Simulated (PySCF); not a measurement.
# C7H5FO2Os (OsCp(CO)2F): the cost of one run

Programs: PySCF 2.14.0, with routines of our own; each step states its level. All values are computed. Atoms count from 0.

## 1. The starting structure

GFN2-xTB, shaken.

## 2. Optimising the geometry at B3LYP-D3(BJ)/def2-SVP

What the job is given:

```
{"job": {"xc": "B3LYP", "basis": "def2-SVP", "d3": "d3bj", "grid": 1, "maxiter": 40, "kind": "geom"}, "charge": 0, "metal": "Os", "open_shell": "d6"}
Os    -0.024130    -0.036500    -0.852370
C     -1.286070     0.067260     1.087140
C     -0.245160     1.075920     1.162930
C      0.996040     0.386750     1.177330
C      0.746530    -1.033250     1.113660
C     -0.644740    -1.217880     1.093230
H     -2.357030     0.240190     1.201020
H     -0.394190     2.092830     1.348780
H      1.969450     0.833480     1.316090
H      1.469440    -1.801570     1.249180
H     -1.191970    -2.153300     1.122730
C      1.452020    -0.091440    -2.001530
O      2.396030    -0.127190    -2.660150
C     -0.795780     1.233670    -1.990820
O     -1.286450     2.035160    -2.635550
F     -0.930330    -1.517330    -1.831980
```

Started as:

```console
OMP_NUM_THREADS=1 python lf_run.py task.json out
```

One launch serves the whole session: the jobs run in the order shown.

Q: Estimate the wall time and peak memory of this first job on 1 thread of AMD EPYC, shared host.

About 13 min, with a peak of 0.86 GiB.
